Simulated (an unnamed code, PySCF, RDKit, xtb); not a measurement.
# Which structure has the formula CHFGaOS+?

Given the formula CHFGaOS+ (charge +1) and nothing else, which arrangement of the atoms is the most stable in the gas at 298.15 K, and what are its properties?

The funnel: GFN2-xTB relaxations, single points with a density functional, relaxations at B3LYP-D3(BJ)/def2-SVP, harmonic vibrations, and a last energy at a higher level. All values are calculated.

7 further runs of the same task are left out: 7 set aside as unsound or not needed.

**1. Possible bonding patterns**

A program enumerates the bonding patterns with one Lewis structure each (two rings at most, one unusual centre or charged pair), with their diastereomers. O–O, O–halogen and N–halogen bonds and N–N–N chains are not drawn. That gives 54 candidates, of which 1 could not be built in three dimensions.

c012 [F][Ga]1[O]C=[S+]1; c051 O=[C]1[GaH][S@+]1F; c090 FC(=S)[O][GaH+]; c104 [F][Ga+][O]C=S; c105 F[C@@H]1S[O][Ga+]1; c115 F[S][Ga]1[CH+][O]1; c134 [F][Ga]1[CH+]O[S]1; c152 F[CH+][Ga]1[O][S]1; c160 [F][Ga]1[CH]=[S+][O]1; c164 [F][Ga]1[OH+][C]1=S; c173 F[S@@+]1[C@@H]2[O][Ga]21; c180 F/[S+]=[C]1/[O][GaH]1; c183 F[C@]12O[S@+]1[GaH]2; c189 F[S@+]1[C@@H]2[O][Ga]21; c198 O=C=[S+][GaH][F]; c208 [OH][Ga+][C](F)=S; c212 O[C]1=[S+][Ga]1[F]; c215 [F][GaH][O]C#[S+]; c217 F[C@H]1[S@+]2[O][Ga]12; c261 F[C@@H]1O[S][Ga+]1; c298 O=[C]1[SH+][Ga]1[F]; c327 [F][Ga]1[C@@H]2O[S@@+]21; c342 F[C@@]12O[S@+]1[GaH]2; c356 F[C@]12[OH+][Ga]1[S]2; c357 O=[CH][Ga+][S]F; c372 F[C@@H]1[S@+]2[O][Ga]12; c398 O[C@]1(F)[S][Ga+]1; c436 [F][Ga+][C@@H]1OS1; c478 F[C@@H]1[O+]2[S][Ga]12; c539 F[C@]1([GaH+])OS1; c541 F[C]1=[S+][O][GaH]1; c545 O[C](=S)[Ga+][F]; c562 F[C+]1O[S][GaH]1; c580 O=[C]([GaH+])SF; c589 F[C@]12S[O+]1[GaH]2; c619 O=C(F)[S][GaH+]; c627 O=[C](S)[Ga+][F]; c634 O=C[S][Ga+][F]; c678 F[C@]1(S)[O][Ga+]1; c694 [F][GaH][C]1=[S+]O1; and 13 more.

Candidates are built by distance geometry, with a force field where one applies, in up to four conformers (letters a to d). 6 starts with atoms placed at random are added, to find patterns that the rules miss.

**2. Search with GFN2-xTB**

All 82 starts are relaxed the same way. One of them, c816b (enumerated, embedded by distance geometry), in full:

Contents of start.xyz:

```xyz
6
c816b
C      0.320793     3.155787     1.071280
F      1.012765    -0.915236     1.304934
Ga    -0.254772     1.516757    -0.272596
O      0.594778     4.153025     1.682122
S     -0.491436    -0.493989     0.696989
H     -0.274990     1.772316    -1.602784
```

Launch:

```
$ xtb start.xyz --gfn 2 --opt --chrg 1
```

Output, shortened:

```text
* xtb version 6.7.1
[...]
          :  # basis functions                  33          :
[...]
          :  # electrons                        26          :
[...]
          :  Hamiltonian                  GFN2-xTB          :
[...]
          :  net charge                          1          :
          :  unpaired electrons                  0          :
[...]
   *** convergence criteria satisfied after 19 iterations ***
[...]
   *** GEOMETRY OPTIMIZATION CONVERGED AFTER 31 ITERATIONS ***
[...]
   *** convergence criteria satisfied after 3 iterations ***
[...]
         ::                     SUMMARY                     ::
         :::::::::::::::::::::::::::::::::::::::::::::::::::::
         :: total energy             -15.375651741612 Eh    ::
         :: gradient norm              0.000874604356 Eh/a0 ::
         :: HOMO-LUMO gap              1.871905352931 eV    ::
         ::.................................................::
         :: SCC energy               -15.465560384875 Eh    ::
         :: -> isotropic ES            0.130005894662 Eh    ::
         :: -> anisotropic ES         -0.009411779701 Eh    ::
         :: -> anisotropic XC          0.007578265721 Eh    ::
         :: -> dispersion             -0.003543557723 Eh    ::
         :: repulsion energy           0.089908643262 Eh    ::
         :: add. restraining           0.000000000000 Eh    ::
         :: total charge               1.000000000000 e     ::
         :::::::::::::::::::::::::::::::::::::::::::::::::::::
[...]
        13        2.0000           -0.5817897             -15.8313 (HOMO)
        14                         -0.5129985             -13.9594 (LUMO)
[...]
          | TOTAL ENERGY              -15.375651741612 Eh   |
          | GRADIENT NORM               0.000874604356 Eh/α |
          | HOMO-LUMO GAP               1.871905352931 eV   |
           -------------------------------------------------
[...]
```

**3. What the search left**

81 of the 82 relaxations converged; 22 ended on a minimum already found. 59 distinct structures remain, the lowest 22 here:

```csv
label,start,SMILES after,spin,energy (kcal/mol),note
c198a,drawn,[FH].[Ga].[O][C][S] ‡,singlet,-14.1,fell apart
c212a,drawn,[FH][Ga].[O][C][S] ‡,singlet,-4.8,fell apart
c678a,drawn,[Ga].[O][C]([F])[SH] ‡,singlet,0.0,loosely bound
c811a,drawn,[F][C]([SH])[O][Ga] ‡,singlet,0.4,bonds changed
c627a,drawn,[Ga].[O][C]([F])[SH] ‡,singlet,0.7,loosely bound
c831a,drawn,[Ga].[O][CH][S][F] ‡,singlet,3.8,loosely bound
c189a,drawn,[F][S][CH][O][Ga] ‡,singlet,12.0,bonds changed
c105a,drawn,[F][CH][S][O][Ga] ‡,singlet,16.8,bonds changed
c398a,drawn,[Ga].[OH][C]([F])[S] ‡,singlet,16.9,loosely bound
c356a,drawn,[Ga].[OH][C]([F])[S] ‡,singlet,18.0,loosely bound
c090b,drawn,[F][GaH][O][C][S] ‡,singlet,18.1,bonds changed
c217a,drawn,[F][CH][S][O][Ga] ‡,singlet,23.2,bonds changed
c104a,drawn,[F][Ga]1[O]C=[S+]1,singlet,23.7,bonds changed
c634a,drawn,[F][Ga]1[O]C=[S+]1,singlet,24.5,bonds changed
c436a,drawn,[F][CH]1[O][S]1.[Ga] ‡,singlet,28.0,fell apart
c164a,drawn,[F][Ga].[OH][C][S] ‡,singlet,30.7,fell apart
c619a,drawn,O=C=[S+][GaH][F],singlet,31.2,bonds changed
c545a,drawn,[F][Ga].[OH][C][S] ‡,singlet,34.5,fell apart
c051a,drawn,O=C=[S+][GaH][F],singlet,35.1,bonds changed
c298a,drawn,[F][Ga].[O][C][SH] ‡,singlet,35.3,fell apart
c261a,drawn,[F][CH][O][S].[Ga] ‡,singlet,45.0,loosely bound
c104b,drawn,[F][Ga+][O]C=S,singlet,45.4,
```

‡ marks the bonded skeleton alone, with all bonds drawn single: no Lewis structure was assigned that passes a check against the bond lengths.

**4. Single points on the low minima**

A choice of the minima (the low ones first, few conformers of a pattern, up to a cap) and the lowest that fell apart get a single point at r2SCAN-D4/def2-SVP on the tight-binding geometry, and one at HF/STO-3G for comparison. The lowest singlets are also tried as triplets at the same geometry (label ending in t). The first, c678a:

Contents of input.yaml:

```yaml
crystal:
  periodic: [false, false, false]
  atoms:
    - {symbol: C, position_ang: [-1.706197, 0.397248, 0.583096]}
    - {symbol: F, position_ang: [-3.079876, 0.385537, 0.676149]}
    - {symbol: Ga, position_ang: [-2.818214, 2.091761, 2.766077]}
    - {symbol: O, position_ang: [-1.139573, 1.087078, 1.394786]}
    - {symbol: S, position_ang: [-1.128094, -0.576721, -0.672768]}
    - {symbol: H, position_ang: [0.167072, -0.305898, -0.444057]}
basis:
  gaussian:
    orbitals: def2-SVP
total_charge: 1
magnetization:
  spin_polarized: false
  initial_magnetization: 0
hamiltonian:
  xc: {name: r2SCAN}
  dispersion: d4
scf:
  lower_state_search: "off"
output: {orbitals: {seedname: orbitals}}
```

Launch:

```
$ dft run input.yaml --threads 1 --pin off --max-ram 2610MiB --events-out events.jsonl --progress --plain --runs-dir runs
```

Output, shortened:

```text
Warning: RAYON_NUM_THREADS=1 ignored (pool sized by the plan → 1); use --threads N
Functional definition: r2SCAN
  name "r2SCAN"
[...]
1067 factors; their error is unknown
[...]
mean field -69005.94890928 eV, -2535.9218485040 hartree, gradient 8.1e-6 eV, S^2 0.000000; 0 other end points of the search recorded, 0 dependent functions left out
reference -69005.94892042 eV, -2535.9218489134 hartree; 35, 35 occupied and 62, 62 virtual orbitals, 1067 factors
Total energy: -69005.98523404 eV, -2535.9231834142 hartree
Checks for a lower state left out: stability, starts, cluster_reference, orbital_swaps, neighbouring_geometries, increment
```

Wall time 1.2 s (1 thread of AMD EPYC 9R45 (Zen 5), shared host).

Relative energies in kcal/mol, each column from its lowest structure that stays in one piece:

```csv
label,SMILES,spin,GFN2-xTB,HF/STO-3G,r2SCAN-D4/def2-SVP
c198a,[FH].[Ga].[O][C][S] ‡,singlet,-14.1,69.1,-0.2
c811a,[F][C]([SH])[O][Ga] ‡,singlet,0.4,30.9,0.0
c678a,[Ga].[O][C]([F])[SH] ‡,singlet,0.0,37.4,3.7
c090b,[F][GaH][O][C][S] ‡,singlet,18.1,0.0,4.2
c627a,[Ga].[O][C]([F])[SH] ‡,singlet,0.7,38.0,4.2
c619a,O=C=[S+][GaH][F],singlet,31.2,13.7,9.2
c104a,[F][Ga]1[O]C=[S+]1,singlet,23.7,6.5,10.1
c356a,[Ga].[OH][C]([F])[S] ‡,singlet,18.0,41.9,11.4
c398a,[Ga].[OH][C]([F])[S] ‡,singlet,16.9,50.8,11.5
c051a,O=C=[S+][GaH][F],singlet,35.1,12.9,11.7
c634a,[F][Ga]1[O]C=[S+]1,singlet,24.5,15.0,13.2
c831a,[Ga].[O][CH][S][F] ‡,singlet,3.8,59.5,31.2
c189a,[F][S][CH][O][Ga] ‡,singlet,12.0,61.2,35.7
c217a,[F][CH][S][O][Ga] ‡,singlet,23.2,103.1,46.7
c105a,[F][CH][S][O][Ga] ‡,singlet,16.8,114.3,48.0
c811at,[F][C]([SH])[O][Ga] ‡,triplet,–,–,102.4
c678at,[Ga].[O][C]([F])[SH] ‡,triplet,–,–,104.4
c090bt,[F][GaH][O][C][S] ‡,triplet,–,–,113.0
```

‡ marks the bonded skeleton alone, with all bonds drawn single: no Lewis structure was assigned that passes a check against the bond lengths.

**5. A second chance for lost patterns**

Some ordinary bonding patterns rearranged or fell apart under GFN2-xTB. Their starts are relaxed at r2SCAN-D4/def2-SVP instead (label ending in r). The first, c051ar:

Contents of input.yaml:

```yaml
basis:
  gaussian:
    orbitals: def2-SVP
crystal:
  periodic: [false, false, false]
  atoms:
    - symbol: C
      position_ang: [-1.513946, 0.888362, 1.762592]
    - symbol: F
      position_ang: [0.052193, -1.045315, 0.305749]
    - symbol: Ga
      position_ang: [-2.775944, 0.343448, 0.059687]
    - symbol: O
      position_ang: [-1.625046, 1.193879, 2.888979]
    - symbol: S
      position_ang: [-0.386107, 0.541299, 0.472391]
    - symbol: H
      position_ang: [-3.464374, 1.144767, -1.161682]
total_charge: 1
hamiltonian:
  xc: r2scan
  dispersion: d4
scf:
  lower_state_search: "off"
relax:
  f_tol: 0.01
output: {orbitals: {seedname: orbitals}}
```

Launch:

```
$ dft run input.yaml --threads 1 --pin off --max-ram 2610MiB --events-out events.jsonl --progress --plain --runs-dir runs
```

Output, shortened:

```text
Warning: RAYON_NUM_THREADS=1 ignored (pool sized by the plan → 1); use --threads N
[...]
[... 2 set-up lines as earlier in the session ...]
[...]
1067 factors; their error is unknown
[...]
mean field -69000.12179200 eV, -2535.7077058935 hartree, gradient 2.0e-6 eV, S^2 0.000000; 0 other end points of the search recorded, 0 dependent functions left out
[...]
reference -69000.12180148 eV, -2535.7077062419 hartree; 35, 35 occupied and 62, 62 virtual orbitals, 1067 factors
[...]
Atom 2 at    -2.212536     0.715974    -0.243997 Å, force    -0.005256     0.002203    -0.000393 eV/Å
Atom 3 at    -1.932950     0.662262     3.036896 Å, force    -0.000287     0.000191    -0.001563 eV/Å
Atom 4 at    -0.202898    -0.034188    -0.635697 Å, force     0.000905    -0.000380     0.000238 eV/Å
Atom 5 at    -3.581103     1.215733    -0.700071 Å, force     0.004483    -0.001746     0.001908 eV/Å
Dipole moment:    -0.653898     0.241408    -0.036461 e Å
Checks for a lower state left out: stability, starts, cluster_reference, orbital_swaps, neighbouring_geometries, increment
```

Run time: 43 s. Hardware: 1 thread of AMD EPYC 9R45 (Zen 5), shared host.

Energies at r2SCAN-D4/def2-SVP after that relaxation, from the lowest structure of the screen (which was not relaxed at this level):

```csv
label,SMILES,spin,energy (kcal/mol)
c051ar,O=[C+][GaH][S]F,singlet,60.9
c180ar,[O][C]1[S][F][GaH]1 ‡,singlet,74.7
```

‡ marks the bonded skeleton alone, with all bonds drawn single: no Lewis structure was assigned that passes a check against the bond lengths.

**6. Refinement at B3LYP-D3(BJ)/def2-SVP**

6 candidates are relaxed at B3LYP-D3(BJ)/def2-SVP (chosen among the lowest in one piece). The first, c811a:

Contents of input.yaml:

```yaml
basis:
  gaussian:
    orbitals: def2-SVP
crystal:
  periodic: [false, false, false]
  atoms:
    - {symbol: C, position_ang: [-0.049787, 0.021732, -2.343020]}
    - {symbol: F, position_ang: [0.189453, -1.182058, -2.837551]}
    - {symbol: Ga, position_ang: [2.092604, 0.848696, 0.125213]}
    - {symbol: O, position_ang: [0.670255, 0.434898, -1.442885]}
    - {symbol: S, position_ang: [-1.358787, 0.855680, -3.039225]}
    - {symbol: H, position_ang: [-1.702390, -0.103692, -3.915188]}
relax:
  f_tol: 0.003
total_charge: 1
hamiltonian:
  xc: {name: B3LYP}
  dispersion: d3bj
scf:
  lower_state_search: "off"
```

Launch:

```
$ dft run input.yaml --threads 1 --pin off --max-ram 2610MiB --events-out events.jsonl --progress --plain --runs-dir runs
```

Output, shortened:

```text
Warning: RAYON_NUM_THREADS=1 ignored (pool sized by the plan → 1); use --threads N
[...]
Functional definition: B3LYP
  name "B3LYP"
[...]
1014 factors; integrals over basis functions are off by at most 2.3e-4 eV
[...]
mean field -69011.71874132 eV, -2536.1338859205 hartree, gradient 1.8e-6 eV, S^2 0.000000; 0 other end points of the search recorded, 0 dependent functions left out
[...]
Atom 2 at     2.167838     0.611863     0.042791 Å, force     0.000009    -0.000227     0.000118 eV/Å
Atom 3 at     0.554073     0.639895    -1.414815 Å, force     0.000995    -0.000116     0.000551 eV/Å
Atom 4 at    -1.420666     0.833837    -3.107395 Å, force     0.000268    -0.000226     0.000137 eV/Å
Atom 5 at    -1.653148    -0.208801    -3.943255 Å, force    -0.000305    -0.000603    -0.000441 eV/Å
Dipole moment:     0.158345    -0.009418     0.138593 e Å
Checks for a lower state left out: stability, starts, cluster_reference, orbital_swaps, neighbouring_geometries, increment
```

Wall time 20 s (1 thread of AMD EPYC 9R45 (Zen 5), shared host).

Energy change by step (eV): 0.0000, -0.0145, -0.0147, -0.0249, -0.0276, -0.0297, -0.0315, -0.0323, -0.0325, -0.0327, -0.0328, -0.0328.

After the run. Bond lengths: C1–F2 1.313 Å, C1–O4 1.223 Å, Ga3–O4 2.175 Å, C1–S5 1.725 Å, S5–H6 1.356 Å. Angles: F2–C1–O4 119.6°, F2–C1–S5 116.9°, O4–C1–S5 123.5°, C1–O4–Ga3 150.3°, C1–S5–H6 95.2°.

**7. The relaxed candidates**

```csv
label,spin,r2SCAN-D4/def2-SVP (kcal/mol),"B3LYP-D3(BJ)/def2-SVP, relaxed (kcal/mol)",time,note
c811a,singlet,0.0,0.0,20 s,
c627a,singlet,4.2,0.0,26 s,same minimum as c811a
c678a,singlet,3.7,0.2,21 s,rearranged to [F][C]([SH])[O][Ga] ‡
c090b,singlet,4.2,12.1,21 s,
c104a,singlet,10.1,13.9,15 s,
c619a,singlet,9.2,15.7,14 s,
```

‡ marks the bonded skeleton alone, with all bonds drawn single: no Lewis structure was assigned that passes a check against the bond lengths.

c811a: Bond lengths: C1–F2 1.313 Å, C1–O4 1.223 Å, Ga3–O4 2.175 Å, C1–S5 1.725 Å, S5–H6 1.356 Å. Angles: F2–C1–O4 119.6°, F2–C1–S5 116.9°, O4–C1–S5 123.5°, C1–O4–Ga3 150.3°, C1–S5–H6 95.2°.

c627a: Bond lengths: C1–F2 1.314 Å, C1–O4 1.223 Å, Ga3–O4 2.175 Å, C1–S5 1.725 Å, S5–H6 1.356 Å. Angles: F2–C1–O4 119.6°, F2–C1–S5 116.9°, O4–C1–S5 123.5°, C1–O4–Ga3 150.3°, C1–S5–H6 95.2°.

c678a: Bond lengths: C1–F2 1.314 Å, C1–O4 1.224 Å, Ga3–O4 2.193 Å, C1–S5 1.726 Å, S5–H6 1.356 Å. Angles: F2–C1–O4 119.5°, F2–C1–S5 112.4°, O4–C1–S5 128.1°, C1–O4–Ga3 141.2°, C1–S5–H6 93.8°.

c090b: Bond lengths: F2–Ga3 1.714 Å, C1–O4 1.201 Å, Ga3–O4 2.005 Å, C1–S5 1.527 Å, Ga3–H6 1.521 Å. Angles: F2–Ga3–O4 97.6°, C1–O4–Ga3 143.2°, O4–C1–S5 178.5°, F2–Ga3–H6 151.1°, O4–Ga3–H6 111.3°.

**8. Are they minima? Harmonic frequencies**

The lowest few in one piece go on as finalists (c104a, c619a drop out). Harmonic vibrations at B3LYP-D3(BJ)/def2-SVP test each finalist and give the zero-point energy and the thermal terms. The first, c811a:

Contents of input.yaml:

```yaml
crystal:
  periodic: [false, false, false]
  atoms:
    - symbol: C
      position_ang: [-0.075659, 0.100194, -2.313827]
    - symbol: F
      position_ang: [0.268910, -1.101732, -2.716154]
    - symbol: Ga
      position_ang: [2.167838, 0.611863, 0.042791]
    - symbol: O
      position_ang: [0.554073, 0.639895, -1.414815]
    - symbol: S
      position_ang: [-1.420666, 0.833837, -3.107395]
    - symbol: H
      position_ang: [-1.653148, -0.208801, -3.943255]
basis:
  gaussian:
    orbitals: def2-SVP
total_charge: 1
magnetization:
  spin_polarized: false
hamiltonian:
  xc: {name: B3LYP}
  dispersion: d3bj
scf:
  lower_state_search: off
phonons: {}
```

Launch:

```
$ dft run input.yaml --threads 1 --pin off --max-ram 2610MiB --events-out events.jsonl --progress --plain --runs-dir runs
```

Output, shortened:

```text
Warning: RAYON_NUM_THREADS=1 ignored (pool sized by the plan → 1); use --threads N
[... 2 set-up lines as earlier in the session ...]
[...]
1013 factors; integrals over basis functions are off by at most 2.5e-4 eV
[...]
mean field -69011.74926311 eV, -2536.1350075754 hartree, gradient 3.4e-6 eV, S^2 0.000000; 0 other end points of the search recorded, 0 dependent functions left out
[...]
Atom 4 at    -1.420666     0.833837    -3.107395 Å, force     0.000217    -0.000210     0.000101 eV/Å
Atom 5 at    -1.653148    -0.208801    -3.943255 Å, force    -0.000278    -0.000622    -0.000429 eV/Å
Dipole moment:     0.158346    -0.009416     0.138595 e Å
Vibrations: 44.48 65.93 162.39 401.03 404.10 511.48 665.16 813.97 950.41 1265.06 1712.43 2661.04 cm⁻¹, zero-point energy 0.598687 eV
Checks for a lower state left out: stability, starts, cluster_reference, orbital_swaps, neighbouring_geometries, increment
```

It took 48 s on 1 thread of AMD EPYC 9R45 (Zen 5), shared host.

**9. Thermal terms of the finalists**

At 298.15 K and 1 atm, ideal gas, rigid rotor and harmonic oscillator:

```csv
label,SMILES,spin,point group,lowest mode (cm⁻¹),zero-point (kcal/mol),G − E (kcal/mol)
c811a,[F][C]([SH])[O][Ga] ‡,singlet,Cs,44,13.8,-6.9
c678a,[F][C]([SH])[O][Ga] ‡,singlet,Cs,55,13.9,-6.6
c090b,[F][GaH][O][C][S] ‡,singlet,Cs,46,12.1,-8.5
```

‡ marks the bonded skeleton alone, with all bonds drawn single: no Lewis structure was assigned that passes a check against the bond lengths.

**10. Last filter: a higher level**

Single points at CCSD(T)/def2-SVP + MP2/def2-TZVPP - MP2/def2-SVP on the refined geometries decide the order.

c811a, CCSD(T)/def2-SVP:

Edit input.yaml of step 8 so:

```diff
@@ -19,9 +19,4 @@
 total_charge: 1
-magnetization:
-  spin_polarized: false
-hamiltonian:
-  xc: {name: B3LYP}
-  dispersion: d3bj
-scf:
-  lower_state_search: off
-phonons: {}
+correlation:
+  method: ccsd_t
+  frozen_orbitals: {O: 1, F: 1, Ga: 9, S: 5, H: 0, C: 1}
```

Launch:

```
$ dft run input.yaml --threads 1 --pin off --max-ram 2610MiB --events-out events.jsonl --progress --plain --runs-dir runs
```

Output, shortened:

```text
Warning: RAYON_NUM_THREADS=1 ignored (pool sized by the plan → 1); use --threads N
Functional definition: HF
  name "HF"
[...]
935 factors; integrals over basis functions are off by at most 9.1e-4 eV
[...]
mean field -68920.81284218 eV, -2532.7931557452 hartree, gradient 1.3e-6 eV, S^2 0.000000; 0 other end points of the search recorded, 0 dependent functions left out
17 core orbitals not correlated: weight in the atoms' cores, before any rotation towards them, 1.000 or more for the frozen orbitals, at most 0.000 for the correlated occupied ones
reference -68920.81284218 eV, -2532.7931557452 hartree; 18, 18 occupied and 62, 62 virtual orbitals, 935 factors
second order -21.62994079 eV of doubles, -0.00000000 eV of singles
cycle   1  -21.24799651 eV  change    3.8e-1 eV  update   1.4e-1
[...]
cycle  10  -22.11607989 eV  change    5.6e-6 eV  update   1.7e-5
perturbative correction -0.70762427 eV, -0.0260047124 hartree
Total energy: -68943.63654634 eV, -2533.6319114026 hartree
```

Wall time 6.3 s (1 thread of AMD EPYC 9R45 (Zen 5), shared host).

**11. c811a at MP2/def2-TZVPP**

Edit input.yaml of step 10 so:

```diff
@@ -17,6 +17,6 @@
   gaussian:
-    orbitals: def2-SVP
+    orbitals: def2-TZVPP
 total_charge: 1
 correlation:
-  method: ccsd_t
+  method: mp2
   frozen_orbitals: {O: 1, F: 1, Ga: 9, S: 5, H: 0, C: 1}
```

Launch:

```
$ dft run input.yaml --threads 1 --pin off --max-ram 2610MiB --events-out events.jsonl --progress --plain --runs-dir runs
```

Output, shortened:

```text
Warning: RAYON_NUM_THREADS=1 ignored (pool sized by the plan → 1); use --threads N
[... 2 set-up lines as earlier in the session ...]
[...]
1259 factors; integrals over basis functions are off by at most 8.4e-4 eV
[...]
mean field -68938.53164769 eV, -2533.4443098376 hartree, gradient 6.3e-6 eV, S^2 0.000000; 0 other end points of the search recorded, 0 dependent functions left out
17 core orbitals not correlated: weight in the atoms' cores, before any rotation towards them, 1.000 or more for the frozen orbitals, at most 0.000 for the correlated occupied ones
reference -68938.53164769 eV, -2533.4443098376 hartree; 18, 18 occupied and 162, 162 virtual orbitals, 1259 factors
second order -26.60206705 eV of doubles, -0.00000000 eV of singles
Total energy: -68965.13371474 eV, -2534.4219177702 hartree
```

Wall time 3.6 s (1 thread of AMD EPYC 9R45 (Zen 5), shared host).

**12. c678a at CCSD(T)/def2-SVP**

Contents of input.yaml:

```yaml
basis:
  gaussian:
    orbitals: def2-SVP
crystal:
  periodic: [false, false, false]
  atoms:
    - symbol: C
      position_ang: [-1.920048, 0.301713, 0.480025]
    - symbol: F
      position_ang: [-3.209697, 0.099086, 0.333769]
    - symbol: Ga
      position_ang: [-2.269213, 2.311446, 2.996812]
    - symbol: O
      position_ang: [-1.524469, 1.044889, 1.368714]
    - symbol: S
      position_ang: [-0.981740, -0.570011, -0.676302]
    - symbol: H
      position_ang: [0.200285, -0.108118, -0.199735]
total_charge: 1
correlation:
  method: ccsd_t
  frozen_orbitals: {O: 1, F: 1, Ga: 9, S: 5, H: 0, C: 1}
```

Launch:

```
$ dft run input.yaml --threads 1 --pin off --max-ram 2610MiB --events-out events.jsonl --progress --plain --runs-dir runs
```

Output, shortened:

```text
Warning: RAYON_NUM_THREADS=1 ignored (pool sized by the plan → 1); use --threads N
[... 2 set-up lines as earlier in the session ...]
[...]
935 factors; integrals over basis functions are off by at most 1.2e-3 eV
[...]
mean field -68920.79653923 eV, -2532.7925566228 hartree, gradient 1.4e-6 eV, S^2 0.000000; 0 other end points of the search recorded, 0 dependent functions left out
17 core orbitals not correlated: weight in the atoms' cores, before any rotation towards them, 1.000 or more for the frozen orbitals, at most 0.000 for the correlated occupied ones
reference -68920.79653923 eV, -2532.7925566228 hartree; 18, 18 occupied and 62, 62 virtual orbitals, 935 factors
second order -21.64190881 eV of doubles, -0.00000000 eV of singles
cycle   1  -21.25496748 eV  change    3.9e-1 eV  update   1.4e-1
[...]
cycle  10  -22.12518516 eV  change    7.4e-6 eV  update   1.7e-5
perturbative correction -0.70957596 eV, -0.0260764356 hartree
Total energy: -68943.63130034 eV, -2533.6317186159 hartree
```

Run time: 6 s. Hardware: 1 thread of AMD EPYC 9R45 (Zen 5), shared host.

[end of part 1 of 2]
